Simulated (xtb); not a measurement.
# CH9BNSi− (SMILES [BH3-]CN[SiH3]): GFN1-xTB

Wanted: a structure relaxation of CH9BNSi−. 

Program for the calculation: xtb 6.7.1 later snapshot.

2 further runs of the same task are left out: 2 set aside as unsound or not needed.

### Step 1. The structure to begin with

CH9BNSi−: 13 atoms, total charge -1, spin state singlet. As SMILES, `[BH3-]CN[SiH3]`. All atoms were displaced at random from a relaxed shape. The run starts from this shape.

Bond lengths: B1–C2 1.753 Å, C2–N3 1.475 Å, N3–Si4 1.540 Å, B1–H5 1.280 Å, B1–H6 1.126 Å, B1–H7 1.123 Å, C2–H8 1.065 Å, C2–H9 1.161 Å, N3–H10 0.936 Å, Si4–H11 1.550 Å, Si4–H12 1.550 Å, Si4–H13 1.527 Å. Some angles: B1–C2–N3 115.7°, C2–N3–Si4 126.3°, B1–C2–H8 112.8°, B1–C2–H9 111.3°, N3–C2–H8 109.0°, N3–C2–H9 104.4°, C2–B1–H5 98.6°, C2–B1–H6 109.6°, C2–B1–H7 111.1°, C2–N3–H10 107.9°.

### Step 2. A structure relaxation at GFN1-xTB

input.xyz

```xyz
13

B     -0.37284000     2.13514000     0.07179000
C     -0.61981000     0.40722000     0.23399000
N      0.51058000    -0.44214000    -0.18748000
Si     0.63348000    -1.96376000     0.01654000
H     -0.03827000     2.16573000    -1.16364000
H      0.52443000     2.44633000     0.67633000
H     -1.34045000     2.69466000     0.18422000
H     -0.91965000     0.12327000     1.21555000
H     -1.51157000     0.04605000    -0.41581000
H      1.08748000     0.08334000    -0.70492000
H      2.05536000    -2.38050000    -0.44000000
H     -0.29318000    -2.84345000    -0.86036000
H      0.48750000    -2.44276000     1.45933000
```

Run with:

```console
$ xtb input.xyz -o vtight --chrg -1 --gfn 1 > run.log 2> xtb.err
```

Log:

```text
* xtb version 6.7.1
[...]
          :  # basis functions                  40          :
[...]
          :  # electrons                        26          :
[...]
          :  Hamiltonian                  GFN1-xTB          :
[...]
          :  net charge                         -1          :
          :  unpaired electrons                  0          :
[...]
   *** convergence criteria satisfied after 10 iterations ***
[...]
   *** GEOMETRY OPTIMIZATION CONVERGED AFTER 42 ITERATIONS ***
[...]
   *** convergence criteria satisfied after 3 iterations ***
[...]
         ::                     SUMMARY                     ::
         :::::::::::::::::::::::::::::::::::::::::::::::::::::
         :: total energy             -13.654768568231 Eh    ::
         :: gradient norm              0.000029212121 Eh/a0 ::
         :: HOMO-LUMO gap              4.810118243476 eV    ::
         ::.................................................::
         :: SCC energy               -13.791715094501 Eh    ::
         :: -> electrostatic           0.123889040705 Eh    ::
         :: repulsion energy           0.140931236309 Eh    ::
         :: dispersion energy         -0.003984710039 Eh    ::
         :: halogen bond corr.         0.000000000000 Eh    ::
         :: add. restraining           0.000000000000 Eh    ::
         :: total charge              -1.000000000000 e     ::
         :::::::::::::::::::::::::::::::::::::::::::::::::::::
[...]
        13        2.0000           -0.2036607              -5.5419 (HOMO)
        14                         -0.0268921              -0.7318 (LUMO)
[...]
     #   Z sym  total        # sym  WBO       # sym  WBO       # sym  WBO
 ---------------------------------------------------------------------------
     1   5      3.806 --     6      0.956     7      0.945     5      0.943
                             2      0.928
     2   6      3.836 --     9      0.984     8      0.974     1      0.928
                             3      0.856
     3   7      3.350 --     4      1.543    10      0.901     2      0.856
     4  14      4.544 --     3      1.543    11      0.949    12      0.947
                            13      0.947
     5   1      0.976 --     1      0.943
     6   1      0.979 --     1      0.956
     7   1      0.980 --     1      0.945
     8   1      1.013 --     2      0.974
     9   1      1.019 --     2      0.984
    10   1      0.979 --     3      0.901
[...]
          | TOTAL ENERGY              -13.654768568231 Eh   |
          | GRADIENT NORM               0.000029212121 Eh/α |
          | HOMO-LUMO GAP               4.810118243476 eV   |
           -------------------------------------------------
[...]
```

Standard error:

```text
normal termination of xtb
```

Wall time 0.35 s (1 thread of Arm Neoverse V1, shared host).

Steps, from the record of the run:

```
step  energy from the first frame kept (eV)
   0                                 0.0000
   2                                -1.2659
   4                                -1.2936
   6                                -1.2956
   8                                -1.2963
  10                                -1.2975
  12                                -1.2990
  14                                -1.3013
  16                                -1.3029
  18                                -1.3040
  20                                -1.3045
  22                                -1.3047
  24                                -1.3048
  26                                -1.3049
  28                                -1.3049
  30                                -1.3049
  32                                -1.3050
  34                                -1.3050
  36                                -1.3050
  38                                -1.3050
  40                                -1.3050
  41                                -1.3050
```

After the run. Bond lengths: B1–C2 1.640 Å, C2–N3 1.517 Å, N3–Si4 1.682 Å, B1–H5 1.227 Å, B1–H6 1.221 Å, B1–H7 1.224 Å, C2–H8 1.101 Å, C2–H9 1.101 Å, N3–H10 1.012 Å, Si4–H11 1.450 Å, Si4–H12 1.456 Å, Si4–H13 1.455 Å. Some angles: B1–C2–N3 110.9°, C2–N3–Si4 125.9°, B1–C2–H8 112.8°, B1–C2–H9 111.5°, N3–C2–H8 107.8°, N3–C2–H9 107.1°, C2–B1–H5 108.9°, C2–B1–H6 110.4°, C2–B1–H7 108.1°, C2–N3–H10 106.0°.

### Step 3. What came out

At GFN1-xTB:

| quantity | value |
| --- | --- |
| total energy at the end | -13.65477 Eh |
| HOMO energy | -5.54 eV |
| LUMO energy | -0.73 eV |
| HOMO–LUMO gap | 4.81 eV |
| dispersion energy | -10.46 kJ/mol |

What this shows: At the final geometry: Bond lengths: B1–C2 1.640 Å, C2–N3 1.517 Å, N3–Si4 1.682 Å, B1–H5 1.227 Å, B1–H6 1.221 Å, B1–H7 1.224 Å, C2–H8 1.101 Å, C2–H9 1.101 Å, N3–H10 1.012 Å, Si4–H11 1.450 Å, Si4–H12 1.456 Å, Si4–H13 1.455 Å. Some angles: B1–C2–N3 110.9°, C2–N3–Si4 125.9°, B1–C2–H8 112.8°, B1–C2–H9 111.5°, N3–C2–H8 107.8°, N3–C2–H9 107.1°, C2–B1–H5 108.9°, C2–B1–H6 110.4°, C2–B1–H7 108.1°, C2–N3–H10 106.0°. The optimisation took 42 steps and changed the energy by -1.305 eV.
